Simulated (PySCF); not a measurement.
# C₂H₃BO₂: spin-spin couplings and electronic excitations at several levels of theory, part 2 of 2

PySCF 2.14.0. Atoms count from 0. The steps go on from the part before.

## 7. Excited states and response: LDA/def2-SVPD

Job settings and geometry (Å):

```
{"job": {"kind": "uv", "xc": "LDA", "basis": "def2-SVPD", "ip": true}, "charge": 0, "multiplicity": 1}
C      2.284093     0.281482    -0.043173
C      1.078243     0.132581    -0.021032
B     -0.451040    -0.058859     0.004148
O     -0.980667    -0.782972     1.028277
O     -1.170719     0.507884    -1.002927
H      3.350814     0.415425    -0.064897
H     -1.936324    -0.886454     1.002978
H     -2.121391     0.371369    -0.954027
```

Level: TDDFT LDA/def2-SVPD, vertical, gas phase, core orbitals frozen in the response.

What it wrote:

```text
coarse grid: 7296 points
cycle   1  E = -250.8765752518  dE =  6.156e-01  |g| = 9.759e-01  |ddm| = 9.393e+00
cycle   2  E = -250.2652236394  dE =  6.114e-01  |g| = 1.972e+00  |ddm| = 3.326e+00
cycle   3  E = -251.0351431341  dE = -7.699e-01  |g| = 3.487e-01  |ddm| = 2.676e+00
cycle   4  E = -251.0621012920  dE = -2.696e-02  |g| = 1.822e-01  |ddm| = 5.802e-01
cycle   5  E = -251.0697844474  dE = -7.683e-03  |g| = 5.563e-02  |ddm| = 1.907e-01
cycle   6  E = -251.0706086079  dE = -8.242e-04  |g| = 6.711e-03  |ddm| = 9.060e-02
cycle   7  E = -251.0706196948  dE = -1.109e-05  |g| = 2.019e-03  |ddm| = 1.692e-02
cycle   8  E = -251.0706207257  dE = -1.031e-06  |g| = 3.249e-04  |ddm| = 4.839e-03
final grid: 72160 points
cycle   9  E = -251.1334926798  dE = -3.689e-05  |g| = 5.914e-03  |ddm| = 9.834e-02
cycle  10  E = -251.1334746947  dE =  1.799e-05  |g| = 1.144e-02  |ddm| = 2.300e-02
cycle  11  E = -251.1334983730  dE = -2.368e-05  |g| = 1.952e-03  |ddm| = 1.308e-02
cycle  12  E = -251.1334991714  dE = -7.984e-07  |g| = 1.016e-03  |ddm| = 2.577e-03
cycle  13  E = -251.1334994278  dE = -2.564e-07  |g| = 1.873e-04  |ddm| = 1.477e-03
cycle  14  E = -251.1334994376  dE = -9.827e-09  |g| = 2.128e-05  |ddm| = 3.251e-04
cycle  15  E = -251.1334994377  dE = -1.068e-10  |g| = 7.044e-06  |ddm| = 5.668e-05
converged SCF energy = -251.1334994377

Static polarisability (au): isotropic 46.975, principal 32.694 40.942 67.290

Singlet excitations
state   eV       nm        f      main configurations
  1   5.4174    228.9   0.00000   H->L 0.99
  2   5.8454    212.1   0.00296   H->L+1 1.00
  3   5.9732    207.6   0.00006   H-1->L+1 1.00
  4   6.1365    202.0   0.06464   H-1->L 0.73, H->L+2 0.26
  5   6.7960    182.4   0.00000   H-1->L+2 0.99
  6   7.0479    175.9   0.00000   H-3->L 0.99
  7   7.1596    173.2   0.03110   H-2->L 0.88, H-3->L+1 0.09
  8   7.1803    172.7   0.00001   H-2->L+1 0.99
  9   7.6592    161.9   0.03429   H-3->L+1 0.87
 10   7.7493    160.0   0.23110   H->L+4 0.59, H->L+2 0.29, H-1->L 0.09

Triplet excitations (Tamm-Dancoff, eV): 4.8487 5.1136 5.8221 5.8247
Vertical ionisation energy (delta-SCF) = 10.8689 eV
Vertical electron affinity (delta-SCF) = -1.2994 eV
```

Wall time 29 s (1 thread of Arm Neoverse V1, shared host); peak memory 0.47 GiB.

This run: HOMO -7.02 eV, LUMO -1.70 eV; lowest singlet 5.42 eV.

## 8. Ultraviolet spectrum: PBE/def2-SVPD

Settings changed since step 7:

```diff
@@ -1,2 +1,2 @@
-{"job": {"kind": "uv", "xc": "LDA", "basis": "def2-SVPD", "ip": true}, "charge": 0, "multiplicity": 1}
+{"job": {"kind": "uv", "xc": "PBE", "basis": "def2-SVPD", "ip": true}, "charge": 0, "multiplicity": 1}
 C      2.284093     0.281482    -0.043173
```

Level: TDDFT PBE/def2-SVPD, vertical, gas phase, core orbitals frozen in the response.

What it wrote:

```text
coarse grid: 7296 points
cycle   1  E = -252.6363697020  dE =  6.346e-01  |g| = 9.758e-01  |ddm| = 8.416e+00
cycle   2  E = -252.0459628828  dE =  5.904e-01  |g| = 1.936e+00  |ddm| = 2.949e+00
cycle   3  E = -252.7958618681  dE = -7.499e-01  |g| = 3.430e-01  |ddm| = 2.248e+00
cycle   4  E = -252.8217013219  dE = -2.584e-02  |g| = 1.814e-01  |ddm| = 5.287e-01
cycle   5  E = -252.8292973927  dE = -7.596e-03  |g| = 5.526e-02  |ddm| = 1.866e-01
cycle   6  E = -252.8301231163  dE = -8.257e-04  |g| = 6.290e-03  |ddm| = 8.563e-02
cycle   7  E = -252.8301332394  dE = -1.012e-05  |g| = 1.772e-03  |ddm| = 1.467e-02
cycle   8  E = -252.8301340255  dE = -7.861e-07  |g| = 3.135e-04  |ddm| = 3.578e-03
final grid: 72160 points
cycle   9  E = -252.8936272356  dE = -3.319e-05  |g| = 9.179e-03  |ddm| = 1.221e-01
cycle  10  E = -252.8935869604  dE =  4.028e-05  |g| = 1.680e-02  |ddm| = 2.785e-02
cycle  11  E = -252.8936466698  dE = -5.971e-05  |g| = 1.663e-03  |ddm| = 1.629e-02
cycle  12  E = -252.8936473144  dE = -6.446e-07  |g| = 4.373e-04  |ddm| = 2.874e-03
cycle  13  E = -252.8936473088  dE =  5.579e-09  |g| = 4.679e-04  |ddm| = 9.922e-04
cycle  14  E = -252.8936473669  dE = -5.807e-08  |g| = 3.609e-05  |ddm| = 4.255e-04
cycle  15  E = -252.8936473672  dE = -3.059e-10  |g| = 9.370e-06  |ddm| = 7.022e-05
converged SCF energy = -252.8936473672

Static polarisability (au): isotropic 46.738, principal 32.466 40.717 67.030

Singlet excitations
state   eV       nm        f      main configurations
  1   5.4592    227.1   0.00000   H->L 1.00
  2   5.7377    216.1   0.00304   H->L+1 1.00
  3   5.8613    211.5   0.00005   H-1->L+1 1.00
  4   6.1163    202.7   0.05466   H-1->L 0.71, H->L+2 0.28
  5   6.7475    183.7   0.00000   H-1->L+2 0.99
  6   7.0355    176.2   0.00001   H-2->L+1 0.99
  7   7.1089    174.4   0.00000   H-3->L 0.99
  8   7.1606    173.1   0.02437   H-2->L 0.83, H-3->L+1 0.14
  9   7.5412    164.4   0.02716   H-3->L+1 0.76, H->L+3 0.11, H-2->L 0.11
 10   7.5836    163.5   0.18704   H->L+4 0.61, H->L+2 0.28, H-1->L 0.09

Triplet excitations (Tamm-Dancoff, eV): 4.6908 5.0034 5.5566 5.7111
Vertical ionisation energy (delta-SCF) = 10.5805 eV
Vertical electron affinity (delta-SCF) = -1.4558 eV
```

Run time: 77 s. Hardware: 1 thread of Arm Neoverse V1, shared host; peak memory 0.49 GiB.

This run: HOMO -6.84 eV, LUMO -1.45 eV; lowest singlet 5.46 eV.

## 9. TDDFT and polarisability: B3LYP/def2-SVPD

Settings changed since step 8:

```diff
@@ -1,2 +1,2 @@
-{"job": {"kind": "uv", "xc": "PBE", "basis": "def2-SVPD", "ip": true}, "charge": 0, "multiplicity": 1}
+{"job": {"kind": "uv", "xc": "B3LYP", "basis": "def2-SVPD", "ip": true}, "charge": 0, "multiplicity": 1}
 C      2.284093     0.281482    -0.043173
```

Level: TDDFT B3LYP/def2-SVPD, vertical, gas phase, core orbitals frozen in the response.

What it wrote:

```text
coarse grid: 7296 points
cycle   1  E = -252.9799399477  dE =  6.575e-01  |g| = 9.114e-01  |ddm| = 8.590e+00
cycle   2  E = -252.7395262286  dE =  2.404e-01  |g| = 1.435e+00  |ddm| = 2.524e+00
cycle   3  E = -253.1359819071  dE = -3.965e-01  |g| = 1.691e-01  |ddm| = 1.673e+00
cycle   4  E = -253.1414593169  dE = -5.477e-03  |g| = 9.733e-02  |ddm| = 2.685e-01
cycle   5  E = -253.1437138903  dE = -2.255e-03  |g| = 2.513e-02  |ddm| = 1.068e-01
cycle   6  E = -253.1438795479  dE = -1.657e-04  |g| = 2.659e-03  |ddm| = 4.016e-02
cycle   7  E = -253.1438812558  dE = -1.708e-06  |g| = 4.855e-04  |ddm| = 5.906e-03
final grid: 72160 points
cycle   8  E = -253.1994045344  dE = -3.096e-05  |g| = 2.612e-03  |ddm| = 1.127e-01
cycle   9  E = -253.1994042037  dE =  3.308e-07  |g| = 3.020e-03  |ddm| = 1.296e-02
cycle  10  E = -253.1994063079  dE = -2.104e-06  |g| = 5.250e-04  |ddm| = 4.552e-03
cycle  11  E = -253.1994063484  dE = -4.052e-08  |g| = 3.076e-04  |ddm| = 8.287e-04
cycle  12  E = -253.1994063690  dE = -2.060e-08  |g| = 1.238e-04  |ddm| = 3.728e-04
cycle  13  E = -253.1994063727  dE = -3.687e-09  |g| = 1.033e-05  |ddm| = 1.444e-04
cycle  14  E = -253.1994063728  dE = -2.558e-11  |g| = 2.271e-06  |ddm| = 2.447e-05
converged SCF energy = -253.1994063728

Static polarisability (au): isotropic 45.119, principal 31.723 39.108 64.525

Singlet excitations
state   eV       nm        f      main configurations
  1   5.4934    225.7   0.00000   H->L+1 0.99
  2   6.1333    202.1   0.04142   H-1->L+1 0.68, H->L+2 0.28
  3   6.4185    193.2   0.00503   H->L 0.99
  4   6.4970    190.8   0.00003   H-1->L 0.99
  5   6.7300    184.2   0.00000   H-1->L+2 0.89, H-1->L+4 0.10
  6   7.5752    163.7   0.00001   H-2->L 0.98
  7   7.8782    157.4   0.03676   H->L+3 0.97
  8   7.9909    155.2   0.01440   H-2->L+1 0.55, H-3->L 0.42
  9   8.0083    154.8   0.05993   H-1->L+3 0.98
 10   8.0280    154.4   0.00001   H-3->L+1 0.99

Triplet excitations (Tamm-Dancoff, eV): 4.7315 5.0552 5.5580 6.3541
Vertical ionisation energy (delta-SCF) = 10.6868 eV
```

Wall time 40 s (1 thread of Arm Neoverse V1, shared host); peak memory 0.58 GiB.

This run: HOMO -7.83 eV, LUMO -0.73 eV; lowest singlet 5.49 eV.

## 10. TDDFT and polarisability: PBE0/def2-SVPD

Settings changed since step 9:

```diff
@@ -1,2 +1,2 @@
-{"job": {"kind": "uv", "xc": "B3LYP", "basis": "def2-SVPD", "ip": true}, "charge": 0, "multiplicity": 1}
+{"job": {"kind": "uv", "xc": "PBE0", "basis": "def2-SVPD", "ip": true}, "charge": 0, "multiplicity": 1}
 C      2.284093     0.281482    -0.043173
```

Level: TDDFT PBE0/def2-SVPD, vertical, gas phase, core orbitals frozen in the response.

What it wrote:

```text
coarse grid: 7296 points
cycle   1  E = -252.7167773246  dE =  6.461e-01  |g| = 8.248e-01  |ddm| = 6.991e+00
cycle   2  E = -252.5806257606  dE =  1.362e-01  |g| = 1.179e+00  |ddm| = 2.046e+00
cycle   3  E = -252.8465443938  dE = -2.659e-01  |g| = 1.462e-01  |ddm| = 1.293e+00
cycle   4  E = -252.8507922806  dE = -4.248e-03  |g| = 7.772e-02  |ddm| = 2.243e-01
cycle   5  E = -252.8522385109  dE = -1.446e-03  |g| = 1.766e-02  |ddm| = 8.411e-02
cycle   6  E = -252.8523199453  dE = -8.143e-05  |g| = 2.114e-03  |ddm| = 2.989e-02
cycle   7  E = -252.8523210457  dE = -1.100e-06  |g| = 3.904e-04  |ddm| = 5.048e-03
final grid: 72160 points
cycle   8  E = -252.8997167594  dE = -2.357e-05  |g| = 5.745e-03  |ddm| = 7.470e-02
cycle   9  E = -252.8997115679  dE =  5.191e-06  |g| = 7.912e-03  |ddm| = 1.477e-02
cycle  10  E = -252.8997238849  dE = -1.232e-05  |g| = 5.348e-04  |ddm| = 7.340e-03
cycle  11  E = -252.8997239548  dE = -6.996e-08  |g| = 1.458e-04  |ddm| = 1.132e-03
cycle  12  E = -252.8997239565  dE = -1.664e-09  |g| = 1.203e-04  |ddm| = 3.030e-04
cycle  13  E = -252.8997239601  dE = -3.632e-09  |g| = 1.901e-05  |ddm| = 1.393e-04
cycle  14  E = -252.8997239602  dE = -9.277e-11  |g| = 5.189e-06  |ddm| = 2.860e-05
converged SCF energy = -252.8997239602

Static polarisability (au): isotropic 44.418, principal 31.264 38.526 63.464

Singlet excitations
state   eV       nm        f      main configurations
  1   5.5665    222.7   0.00000   H->L 0.98
  2   6.2509    198.3   0.04342   H-1->L 0.69, H->L+2 0.27
  3   6.8253    181.7   0.00000   H-1->L+2 0.89, H-1->L+4 0.10
  4   6.8458    181.1   0.00626   H->L+1 0.99
  5   6.9118    179.4   0.00017   H-1->L+1 0.99
  6   7.8827    157.3   0.00001   H-2->L+1 0.97
  7   8.1755    151.7   0.01797   H->L+3 0.83, H-2->L 0.13
  8   8.2028    151.1   0.00002   H-3->L 0.98
  9   8.2287    150.7   0.05550   H-2->L 0.62, H-3->L+1 0.22, H->L+3 0.14
 10   8.3070    149.3   0.06629   H-1->L+3 0.98

Triplet excitations (Tamm-Dancoff, eV): 4.6646 5.0512 5.5043 6.3789
Vertical ionisation energy (delta-SCF) = 10.6503 eV
```

Wall time 30 s (1 thread of Arm Neoverse V1, shared host); peak memory 0.58 GiB.

Key values: HOMO -8.09 eV, LUMO -0.48 eV; lowest singlet 5.57 eV.

## 11. Ultraviolet spectrum: BHandHLYP/def2-SVPD

Settings changed since step 10:

```diff
@@ -1,2 +1,2 @@
-{"job": {"kind": "uv", "xc": "PBE0", "basis": "def2-SVPD", "ip": true}, "charge": 0, "multiplicity": 1}
+{"job": {"kind": "uv", "xc": "BHandHLYP", "basis": "def2-SVPD", "ip": true}, "charge": 0, "multiplicity": 1}
 C      2.284093     0.281482    -0.043173
```

With the program's defaults for keys left out, this is: TDDFT BHandHLYP/def2-SVPD, vertical, gas phase, core orbitals frozen in the response.

What it wrote:

```text
coarse grid: 7296 points
cycle   1  E = -252.9021244899  dE =  6.935e-01  |g| = 7.657e-01  |ddm| = 6.917e+00
cycle   2  E = -252.8965224718  dE =  5.602e-03  |g| = 8.173e-01  |ddm| = 1.787e+00
cycle   3  E = -253.0194761237  dE = -1.230e-01  |g| = 7.438e-02  |ddm| = 9.663e-01
cycle   4  E = -253.0202535006  dE = -7.774e-04  |g| = 5.065e-02  |ddm| = 2.015e-01
cycle   5  E = -253.0208750279  dE = -6.215e-04  |g| = 1.257e-02  |ddm| = 7.966e-02
cycle   6  E = -253.0209143910  dE = -3.936e-05  |g| = 1.918e-03  |ddm| = 2.635e-02
cycle   7  E = -253.0209155488  dE = -1.158e-06  |g| = 3.284e-04  |ddm| = 5.177e-03
final grid: 72160 points
cycle   8  E = -253.0574950286  dE = -1.426e-05  |g| = 1.812e-03  |ddm| = 6.519e-02
cycle   9  E = -253.0574953449  dE = -3.163e-07  |g| = 1.559e-03  |ddm| = 8.185e-03
cycle  10  E = -253.0574958138  dE = -4.689e-07  |g| = 2.100e-04  |ddm| = 1.836e-03
cycle  11  E = -253.0574958227  dE = -8.887e-09  |g| = 1.064e-04  |ddm| = 3.915e-04
cycle  12  E = -253.0574958258  dE = -3.175e-09  |g| = 1.722e-05  |ddm| = 1.789e-04
cycle  13  E = -253.0574958260  dE = -1.151e-10  |g| = 1.744e-05  |ddm| = 4.022e-05
converged SCF energy = -253.0574958260

Static polarisability (au): isotropic 42.973, principal 30.566 37.017 61.334

Singlet excitations
state   eV       nm        f      main configurations
  1   5.4851    226.0   0.00000   H->L+1 0.95
  2   6.1619    201.2   0.02796   H-1->L+1 0.63, H->L+2 0.19, H->L+5 0.15
  3   6.6417    186.7   0.00000   H-1->L+2 0.54, H-1->L+5 0.42
  4   7.4797    165.8   0.01487   H->L 0.95
  5   7.4991    165.3   0.00272   H-1->L 0.95
  6   8.3637    148.2   0.04519   H->L+3 0.90
  7   8.3765    148.0   0.00003   H-2->L 0.90
  8   8.4875    146.1   0.07214   H-1->L+3 0.92
  9   9.0286    137.3   0.00062   H-3->L 0.56, H-2->L+1 0.23, H->L+4 0.13
 10   9.0747    136.6   0.00956   H->L+4 0.68, H-3->L 0.13

Triplet excitations (Tamm-Dancoff, eV): 4.6588 5.0505 5.4625 6.2835
Vertical ionisation energy (delta-SCF) = 10.4498 eV
```

Wall time 24 s (1 thread of Arm Neoverse V1, shared host); peak memory 0.58 GiB.

Key values: HOMO -9.16 eV, LUMO 0.03 eV; lowest singlet 5.49 eV.

## 12. Excited states and response: CAM-B3LYP/def2-SVPD

Settings changed since step 11:

```diff
@@ -1,2 +1,2 @@
-{"job": {"kind": "uv", "xc": "BHandHLYP", "basis": "def2-SVPD", "ip": true}, "charge": 0, "multiplicity": 1}
+{"job": {"kind": "uv", "xc": "CAM-B3LYP", "basis": "def2-SVPD", "ip": true}, "charge": 0, "multiplicity": 1}
 C      2.284093     0.281482    -0.043173
```

Method: TDDFT CAM-B3LYP/def2-SVPD, vertical, gas phase, core orbitals frozen in the response.

What it wrote:

```text
coarse grid: 7296 points
cycle   1  E = -252.8896304926  dE =  6.913e-01  |g| = 8.357e-01  |ddm| = 8.087e+00
cycle   2  E = -252.8461890892  dE =  4.344e-02  |g| = 1.005e+00  |ddm| = 1.963e+00
cycle   3  E = -253.0278966491  dE = -1.817e-01  |g| = 7.457e-02  |ddm| = 1.156e+00
cycle   4  E = -253.0287987892  dE = -9.021e-04  |g| = 4.571e-02  |ddm| = 2.413e-01
cycle   5  E = -253.0292679657  dE = -4.692e-04  |g| = 1.613e-02  |ddm| = 8.004e-02
cycle   6  E = -253.0293303089  dE = -6.234e-05  |g| = 2.340e-03  |ddm| = 3.354e-02
cycle   7  E = -253.0293319019  dE = -1.593e-06  |g| = 3.665e-04  |ddm| = 7.964e-03
final grid: 72160 points
cycle   8  E = -253.0858857771  dE = -2.649e-05  |g| = 2.250e-03  |ddm| = 8.784e-02
cycle   9  E = -253.0858860554  dE = -2.782e-07  |g| = 2.195e-03  |ddm| = 1.208e-02
cycle  10  E = -253.0858869433  dE = -8.880e-07  |g| = 2.930e-04  |ddm| = 2.637e-03
cycle  11  E = -253.0858869584  dE = -1.505e-08  |g| = 1.383e-04  |ddm| = 5.920e-04
cycle  12  E = -253.0858869631  dE = -4.703e-09  |g| = 4.129e-05  |ddm| = 2.475e-04
cycle  13  E = -253.0858869635  dE = -4.087e-10  |g| = 1.253e-05  |ddm| = 5.881e-05
converged SCF energy = -253.0858869635

Static polarisability (au): isotropic 44.251, principal 31.411 38.498 62.842

Singlet excitations
state   eV       nm        f      main configurations
  1   5.5336    224.1   0.00000   H->L+1 0.96
  2   6.1963    200.1   0.03580   H-1->L+1 0.66, H->L+2 0.19, H->L+5 0.13
  3   6.7284    184.3   0.00000   H-1->L+2 0.59, H-1->L+5 0.38
  4   7.3933    167.7   0.01454   H->L 0.90
  5   7.3999    167.5   0.00237   H-1->L 0.91
  6   7.8782    157.4   0.00001   H-2->L 0.93
  7   8.2426    150.4   0.04253   H->L+3 0.87
  8   8.3597    148.3   0.07391   H-1->L+3 0.91
  9   8.4526    146.7   0.00004   H-3->L 0.75, H-2->L+1 0.18
 10   8.6247    143.8   0.00002   H-3->L+1 0.95

Triplet excitations (Tamm-Dancoff, eV): 4.7366 5.0901 5.5494 6.3332
Vertical ionisation energy (delta-SCF) = 10.7023 eV
```

It took 27 s on 1 thread of Arm Neoverse V1, shared host; peak memory 0.61 GiB.

This run: HOMO -9.46 eV, LUMO 0.15 eV; lowest singlet 5.53 eV.

## 13. Run by run: spin-spin couplings

Couplings (Hz), each a mean over the pairs like the one named, with basis size and wall time:

```
            run  C0–H5  C0–C1  C1–B2  O3–H6  C1–H5  C0–B2  C1–O3  functions  time
B3LYP/def2-TZVP  249.2  175.7  141.1  -72.4   47.3   27.5  -21.9        173  21 s
  B3LYP/cc-pVTZ  250.4  262.0  120.6  -61.4   48.1   27.6  -19.2        192  24 s
   B3LYP/6-31G*  233.4  163.8  150.5  -76.9   32.4   24.3  -15.5         76   7 s
```

## 14. Side by side: electronic excitations

Excitations and ground-state properties, with basis size and wall time:

```
                run  lowest singlet (eV)  brightest (eV)      f  gap (eV)  α (Å³)  μ (D)  functions   time
       HF/def2-SVPD                 5.22            9.83  1.185     12.19    6.08   2.36        130  6.1 s
      LDA/def2-SVPD                 5.42            7.75  0.231      5.32    6.96   2.36        130   29 s
      PBE/def2-SVPD                 5.46            7.58  0.187      5.39    6.93   2.29        130   77 s
    B3LYP/def2-SVPD                 5.49            8.01  0.060      7.10    6.69   2.31        130   40 s
     PBE0/def2-SVPD                 5.57            8.31  0.066      7.61    6.58   2.31        130   30 s
BHandHLYP/def2-SVPD                 5.49            8.49  0.072      9.20    6.37   2.33        130   24 s
CAM-B3LYP/def2-SVPD                 5.53            8.36  0.074      9.62    6.56   2.36        130   27 s
```

## 15. What came out

This closing draws on all 2 parts.

| quantity | value |
| --- | --- |
| point group | C2v |
| rotational constants (main isotopes) | 10.24, 3.67, 2.70 GHz |
| largest coupling of the table (B3LYP/def2-TZVP) | 1J(C,H) C0–H5, 249.2 Hz |
| lowest singlet (HF/def2-SVPD) | 5.22 eV (238 nm), f = 0.000 |
| brightest single state of those computed | state 10, 9.83 eV, f = 1.185 |
| lowest triplet | 4.15 eV |
| vertical ionisation energy (ΔSCF) | 9.28 eV |
| range of J(C0,H5), mean over like pairs | 233.4 to 250.4 Hz |
| range of the lowest singlet | 5.22 to 5.57 eV |

**Reading.** Single values in the summary come from the first run of each kind that ended normally (B3LYP/def2-TZVP; HF/def2-SVPD), which need not be the best level. The optimisation took 7 steps and gained 0.102 eV; among the close pairs (by a distance rule), C0–H5 changed most, from 1.030 to 1.075 Å. No frequency check was run at this level, so the end point may be a saddle. Of the pairs tabulated at B3LYP/def2-TZVP, C0–H5 couples most strongly (249.2 Hz; Fermi contact 249.7 Hz). The lowest singlet, at 5.22 eV, is HOMO→LUMO+3 0.84 and is dark; of the 10 states computed, the strongest absorption comes from state 10 at 9.83 eV (the last computed, so partners may be missing). The lowest triplet lies 1.07 eV below the lowest singlet (triplets in Tamm-Dancoff, singlets in full TDDFT). At HF/def2-SVPD, the highest states lie near or above the ionisation energy, where they hang on the basis. The orbital energy would give 10.84 eV for ionisation, ΔSCF gives 9.28 eV. The coupling C0–H5, as a mean over pairs of its kind, runs from 233.4 Hz (B3LYP/6-31G*) to 250.4 Hz (B3LYP/cc-pVTZ). The lowest singlet runs from 5.22 eV (HF/def2-SVPD) to 5.57 eV (PBE0/def2-SVPD), while the orbital gap spans 5.32 to 12.19 eV: the excitation energy moves far less from run to run than the orbital gap does. The lowest state need not be the same one in every run. The runs solved for a few states only, so the brightest column depends on that window. Couplings from bases without tight functions are rough.
